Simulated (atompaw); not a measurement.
# A PAW (atompaw) potential for beryllium, from input to tests

Task: generate the file, and judge it by its logarithmic derivatives, its ghosts and its cutoff.

Method: atompaw 4.2.0.5, LDA (PW92), scalar-relativistic.

## 1. The atom and the settings

Typed settings, in words:

```json
{
 "element": "beryllium (Be, Z = 4)",
 "type": "PAW",
 "frozen core": "none",
 "valence charge": "4",
 "reference configuration": "1s2 2s2 2p0",
 "partial waves": "1s (bound): rc 0.50 bohr; 2s (bound): rc 3.00 bohr; 2p (bound, empty): rc 3.00 bohr; 2p channel at 0.2 Ry: rc 3.00 bohr; 3d channel at 0.4 Ry: rc 3.00 bohr",
 "local potential": "vpsmatchnc scheme with l = 3 at -0.5 Ry, radius 2.95 bohr",
 "core correction": "not asked for",
 "augmentation charge": "besselshape compensation charge, radius 2.90 bohr; PAW radius 3.00 bohr; waves and projectors: custom rrkj vanderbiltortho"
}
```

The outer shells as boxes (Hund's rule for the drawing; the calculation is spin-unpolarised):

```
1s [↑↓]
2s [↑↓]
2p [  ][  ][  ]
```

## 2. Generating the potential

Be.input reads:

```
Be 4
LDA-PW scalarrelativistic loggrid 1500 logderivrange -10 5 376
2 2 0 0 0 0
2 1 0
0 0 0
v
v
v
2
3.00 2.90 2.95 2.60
n
y
0.2
n
y
0.4
n
custom rrkj vanderbiltortho besselshape
3 -0.5 vpsmatchnc
0.50
3.00
3.00
3.00
3.00
PWSCFOUT
UPFDX 0.0125d0 UPFXMIN -7.d0 UPFZMESH 4.d0
END
```

On the command line:

```
$ atompaw < Be.input > Be.log
```

What the program wrote to the file Be (summary file):

```text
 Completed calculations for Be (AE)

 Exchange-correlation type: LDA, Perdew-Wang correlation

 Radial integration grid is logarithmic 
 r0 =   1.7861479E-03 h =   7.1445917E-03   n =      1500 rmax =   8.0000000E+01

 Scalar relativistic calculation

 AEatom converged in  20 iterations
   nz     =   4.00
   delta  =       7.770526281868E-17

 All Electron Orbital energies:         
  n  l      occupancy      energy
  1  0      2.0000000E+00 -7.7134381E+00
  2  0      2.0000000E+00 -4.1160694E-01
  2  1      0.0000000E+00 -1.5434880E-01

 Total energy
   Total                    :      -28.89860262907553

 ---
 Completed calculations for Be (SC)

 Exchange-correlation type: LDA, Perdew-Wang correlation

 Radial integration grid is logarithmic 
 r0 =   1.7861479E-03 h =   7.1445917E-03   n =      1500 rmax =   8.0000000E+01

 Scalar relativistic calculation

 SCatom converged in   1 iterations
   nz     =   4.00
   delta  =       1.589678009569E-18

 Valence Electron Orbital energies:         
  n  l      occupancy      energy
   1  0      2.0000000E+00 -7.7134381E+00
   2  0      2.0000000E+00 -4.1160694E-01
   2  1      0.0000000E+00 -1.5434880E-01

 Total energy
   Total                    :      -28.89860262905019
   Valence                  :      -28.89860262905022

 PAW parameters: 
       lmax =            2
         rc =    3.0104459872666647     
        irc =         1041
   rc_shape =    2.9047394598827521     
    rc_vloc =    2.9677097103306838     
    rc_core =    2.6093607344448166     
   Vloc: VPS match (norm-conservation) with l= 3;e=  -5.0000E-01
   Projector type: RRKJ pseudization + Vanderbilt ortho.
   Bessel compensation charge shape zeroed at   2.9047E+00

 Number of basis functions     5
 No.   n  nodes  l      Energy         Cp coeff         Occ
  1    1    0    0   -0.7713438E+01 -0.8818835E-01  0.2000000E+01
  2    2    1    0   -0.4116069E+00  0.3190422E+01  0.2000000E+01
  3    2    0    1   -0.1543488E+00 -0.2451049E+04  0.0000000E+00
  4  999    1    1    0.2000000E+00 -0.8171867E+02  0.0000000E+00
  5  999    0    2    0.4000000E+00 -0.1829020E+03  0.0000000E+00

 Eigenvalues of overlap operator (in the basis of projectors):
    1        1.33787893E-01
    2        5.58994495E-01
    3        1.30522859E+01
    4        4.16538071E+01
    5        6.75372130E+04

 Orbital leakage outside PAW augmentation regions
   orb  is_core?  %out_of_sphere
   1 0    F           0.00
   2 0    F          31.20
   2 1    F          46.75

 Summary of PAW energies
   Total valence energy     :    -28.89860365344424
   Smooth energy            :     10.73442798724414
   One center               :    -39.63303164068839
   Smooth kinetic           :     18.98564115861908
   Vloc energy              :     -6.39271160026201
   Smooth exch-corr         :     -4.45632193873100
   One-center xc            :     -0.57300272422376
```

Wall time 0.51 s (1 thread of Intel Xeon 6975P-C, shared host).

Partial waves on a coarse radial grid (AE all-electron, PS pseudo):

| r (bohr) | 2p AE | 2p PS | 2s AE | 2s PS |
| --- | --- | --- | --- | --- |
| 0.115 | 0.0164 | 0.0041 | -0.2131 | 0.0688 |
| 0.231 | 0.0541 | 0.0163 | -0.2550 | 0.1373 |
| 0.346 | 0.1009 | 0.0361 | -0.2097 | 0.2034 |
| 0.462 | 0.1512 | 0.0629 | -0.1225 | 0.2675 |
| 0.577 | 0.2008 | 0.0955 | -0.0199 | 0.3277 |
| 0.692 | 0.2480 | 0.1328 | 0.0849 | 0.3838 |
| 0.808 | 0.2921 | 0.1739 | 0.1853 | 0.4358 |
| 0.923 | 0.3321 | 0.2168 | 0.2757 | 0.4823 |
| 1.038 | 0.3680 | 0.2604 | 0.3552 | 0.5233 |
| 1.154 | 0.4003 | 0.3038 | 0.4240 | 0.5589 |
| 1.269 | 0.4283 | 0.3450 | 0.4810 | 0.5884 |
| 1.385 | 0.4528 | 0.3836 | 0.5279 | 0.6124 |
| 1.500 | 0.4732 | 0.4182 | 0.5645 | 0.6305 |
| 1.615 | 0.4902 | 0.4483 | 0.5922 | 0.6432 |
| 1.731 | 0.5039 | 0.4738 | 0.6120 | 0.6508 |
| 1.846 | 0.5144 | 0.4942 | 0.6245 | 0.6537 |
| 1.962 | 0.5221 | 0.5097 | 0.6308 | 0.6523 |
| 2.077 | 0.5272 | 0.5204 | 0.6318 | 0.6472 |
| 2.192 | 0.5298 | 0.5269 | 0.6282 | 0.6388 |
| 2.308 | 0.5304 | 0.5297 | 0.6206 | 0.6276 |
| 2.423 | 0.5290 | 0.5294 | 0.6100 | 0.6142 |
| 2.538 | 0.5260 | 0.5266 | 0.5967 | 0.5990 |
| 2.654 | 0.5214 | 0.5219 | 0.5812 | 0.5822 |
| 2.769 | 0.5156 | 0.5158 | 0.5641 | 0.5645 |
| 2.885 | 0.5086 | 0.5086 | 0.5456 | 0.5457 |
| 3.000 | 0.5006 | 0.5006 | 0.5264 | 0.5264 |

## 3. Logarithmic derivatives

Taken from the files of the generation run. The phase is arctan(r·u′/u) with u = r·R, unwrapped, with energies in Ry. A pole is an energy at which the radial function vanishes at the test radius. The pseudo phase is shifted by a multiple of π to meet the all-electron one at the reference energy. Levels narrower than the energy grid can be missing from the poles. The last column is the largest difference on the grid between −1 and +1 Ry.

| channel | radius (bohr) | reference (Ry) | poles AE | poles PS | window around the reference with phases within 0.05 rad (Ry) | largest difference near zero (rad) |
| --- | --- | --- | --- | --- | --- | --- |
| s | 3.01 | -0.41 | 0.21, 4.60 | 0.20, 4.38 | below 1.4 | 0.013 |
| p | 3.01 | -0.15 | 0.46, 4.01 | 0.46, 3.01 | below 1.5 | 0.000 |
| d | 3.01 | 0.40 | 2.41 | 2.64 | below 2.8 | 0.007 |

Phases (rad) along the scan:

| E (Ry) | s AE | s PS | d AE | d PS |
| --- | --- | --- | --- | --- |
| -10.00 | 1.463 | 1.463 | 1.467 | 1.465 |
| -9.52 | 1.460 | 1.460 | 1.465 | 1.462 |
| -9.04 | 1.457 | 1.457 | 1.462 | 1.459 |
| -8.56 | 1.454 | 1.454 | 1.459 | 1.456 |
| -8.08 | 1.450 | 1.450 | 1.456 | 1.453 |
| -7.60 | 1.446 | 1.446 | 1.452 | 1.450 |
| -7.12 | 1.442 | 1.442 | 1.449 | 1.446 |
| -6.64 | 1.437 | 1.437 | 1.444 | 1.442 |
| -6.16 | 1.431 | 1.431 | 1.440 | 1.438 |
| -5.68 | 1.425 | 1.425 | 1.435 | 1.432 |
| -5.20 | 1.417 | 1.417 | 1.429 | 1.427 |
| -4.72 | 1.409 | 1.408 | 1.422 | 1.420 |
| -4.24 | 1.398 | 1.398 | 1.415 | 1.413 |
| -3.76 | 1.386 | 1.385 | 1.406 | 1.404 |
| -3.28 | 1.370 | 1.369 | 1.395 | 1.393 |
| -2.80 | 1.348 | 1.348 | 1.382 | 1.381 |
| -2.32 | 1.318 | 1.317 | 1.366 | 1.365 |
| -1.84 | 1.271 | 1.269 | 1.345 | 1.344 |
| -1.36 | 1.178 | 1.176 | 1.316 | 1.316 |
| -0.88 | 0.891 | 0.888 | 1.274 | 1.274 |
| -0.40 | -0.820 | -0.820 | 1.204 | 1.204 |
| 0.08 | -1.509 | -1.513 | 1.064 | 1.064 |
| 0.56 | -1.682 | -1.691 | 0.655 | 0.655 |
| 1.04 | -1.816 | -1.838 | -0.621 | -0.600 |
| 1.52 | -2.038 | -2.117 | -1.279 | -1.255 |
| 2.00 | -2.807 | -3.211 | -1.479 | -1.452 |
| 2.48 | -4.100 | -4.254 | -1.583 | -1.547 |
| 2.96 | -4.451 | -4.505 | -1.665 | -1.611 |
| 3.44 | -4.579 | -4.609 | -1.760 | -1.667 |
| 3.92 | -4.648 | -4.670 | -1.933 | -1.734 |
| 4.40 | -4.696 | -4.714 | -2.576 | -1.847 |
| 4.88 | -4.734 | -4.753 | -4.077 | -2.185 |

## 4. Plane-wave convergence, by spherical Bessel functions

This step uses the generator's waves and projectors in a separate script. Basis: spherical Bessel functions vanishing at 20 bohr, q² up to the cutoff; potential fixed at the reference.

All-electron valence levels (Ry): 1s -7.7134, 2s -0.4116, 2p -0.1543. The lowest levels of each channel (Ry) by cutoff; the last column sums, over occupied levels, occupation times the distance from the level at 400 Ry. A positive value at high cutoff is not a bound level.

| cutoff (Ry) | s #1 | s #2 | p #1 | d #1 | f #1 | Σ f·Δε (mRy) |
| --- | --- | --- | --- | --- | --- | --- |
| 8 | -0.4116 | 0.0030 | -0.1542 | 0.0662 | 0.1140 | 14603.1 |
| 21 | -3.2922 | -0.4116 | -0.1543 | 0.0662 | 0.1140 | 8842.0 |
| 50 | -6.5597 | -0.4116 | -0.1543 | 0.0662 | 0.1140 | 2307.0 |
| 90 | -7.4725 | -0.4116 | -0.1543 | 0.0662 | 0.1140 | 481.3 |
| 180 | -7.7083 | -0.4116 | -0.1543 | 0.0662 | 0.1140 | 9.7 |
| 260 | -7.7128 | -0.4116 | -0.1543 | 0.0662 | 0.1140 | 0.8 |
| 350 | -7.7130 | -0.4116 | -0.1543 | 0.0662 | 0.1140 | 0.3 |
| 400 | -7.7131 | -0.4116 | -0.1543 | 0.0662 | 0.1140 | 0.0 |

The sum stays within 10 mRy from 180 Ry and within 1 mRy from 260 Ry. The sum leaves out empty levels, which can need more. Ghost test: no level below the all-electron spectrum of its channel (s, p, d, f tested).

## 5. Results

| quantity | value |
| --- | --- |
| cutoffs for 10 and 1 mRy, occupied levels | 180 Ry and 260 Ry |
| bound ghosts | none found |
| largest phase difference near zero energy, channels read | 0.013 rad |
| lowest eigenvalue of the overlap (Bessel basis) | 0.510 (d) |
| share of valence orbitals outside the PAW sphere | 1s 0 %, 2s 31 %, 2p 47 % |
| UPF file | written |

What this shows: The potential is very hard: the looser tolerance needs 180 Ry. The slowest occupied level is 1s: taken alone it needs 230 Ry to come within 1 mRy, against 6 Ry or less for 2s. It is free of bound ghosts as far as tested. Near zero energy the phases of the channels with partial waves agree within 0.013 rad.
